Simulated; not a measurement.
# Ir5Rh: from a guess to a relaxed structure, part 4 of 4

The task: take a trial cell of Ir5Rh to zero force and stress.

DFT PBE, scalar-relativistic, plane waves, PAW. The steps go on from the part before.

**6. Changed: dispersion d3bjatm, preconditioner none**

Input file input.yaml:

```yaml
crystal:
  lattice:
    - [2.7326061977, 0.0, 0.0]
    - [0.0, 2.7326061977, 0.0]
    - [0.0, 0.0, 11.5889693298]
  atoms:
    - { symbol: Ir, position: [0.0, 0.0, 0.6671641073] }
    - { symbol: Ir, position: [0.0, 0.0, 0.3328358927] }
    - { symbol: Ir, position: [0.5, 0.5, 0.1678116591] }
    - { symbol: Ir, position: [0.0, 0.0, 0.0] }
    - { symbol: Ir, position: [0.5, 0.5, 0.8321883409] }
    - { symbol: Rh, position: [0.5, 0.5, 0.5] }
basis:
  ecutwfc: 420
kpoints:
  mp_grid: { grid: [14, 14, 4] }
hamiltonian:
  xc: pbe
  dispersion: d3bjatm
scf:
  occupations: { method: gaussian, width: 0.1 }
  mixing: { preconditioner: none }
output:
  forces: true
  eigenvalues: true
  stress: true
```

Started as:

```console
> dft run input.yaml --threads 1 --pin off --max-ram 2560MiB --backend cpu --events-out ev --progress --plain --runs-dir out
```

Output, shortened:

```text
Warning: RAYON_NUM_THREADS=1 ignored (pool sized by the plan → 1); use --threads N
[...]
Pseudopotentials: kind: paw
Pseudopotential: Ir, paw, valence charge 17, recommended cutoff 420 eV (normal), Ir.paw
Pseudopotential: Rh, paw, valence charge 17, recommended cutoff 420 eV (normal), Rh.paw
Functional definition: PBE
[...]
Crystal: 6 atoms, lattice volume = 86.536 Å³
[...]
  atom   3  Ir     0.00000000     0.00000000    -0.00469964
  atom   4  Ir     0.00000000     0.00000000     0.00000000
  atom   5  Ir     0.00000000     0.00000000     0.00469964
  atom   6  Rh     0.00000000     0.00000000     0.00000000
[...]
--- Stress (GPa, compression-positive) ---
       -6.074404       0.000000       0.000000
        0.000000      -6.074404       0.000000
        0.000000       0.000000      -6.084009
  P = ⅓ Tr σ = -6.0776 GPa (-60.776 kbar)
--- Band table (eV; the first three rows and the last of 108) ---
[...]
```

Wall time 16 s (1 thread of Intel Xeon 6975P-C (Granite Rapids), shared host); peak memory 0.66 GiB.

```
    run     ending                                     energy change  pressure (GPa)  gap (eV)  force (eV/Å)  cycles  time
 step 5  converged                                                 0             0.0      0.00          0.00       -  83 s
variant  converged  -611.4 meV/atom (offset of the dispersion model)            -6.1      0.00          0.00      11  16 s
```

Changing the dispersion term and mixing moves the energy by -611.4 meV/atom, and the pressure goes from 0.0 to -6.1 GPa. The dispersion term adds attraction between atoms and pulls the pressure down.

**7. What came out**

This closing draws on all 4 parts. Changes of volume or cell count from the first structure of part 1.

| quantity | value |
| --- | --- |
| symmetry at the end (tolerance 0.05 Å) | space group P4/mmm (No. 123) |
| conventional cell | a = 2.733 Å, b = 2.733 Å, c = 11.589 Å, α = 90.00°, β = 90.00°, γ = 90.00° |
| volume | 14.42 Å³/atom |
| energy over the elements | 0.00 eV/atom |
| gap on the mesh | none (metal) |

The space group P4/mmm (No. 123) is kept, and the volume per atom grows by 2.2 % from the first guess. The formation energy of this structure is too near zero to say whether it is bound against the elements. No finished test with a distortion of lower symmetry is shown, so the end may be a saddle point. The runs treat Ir without spin-orbit coupling. Other magnetic orders were not searched.
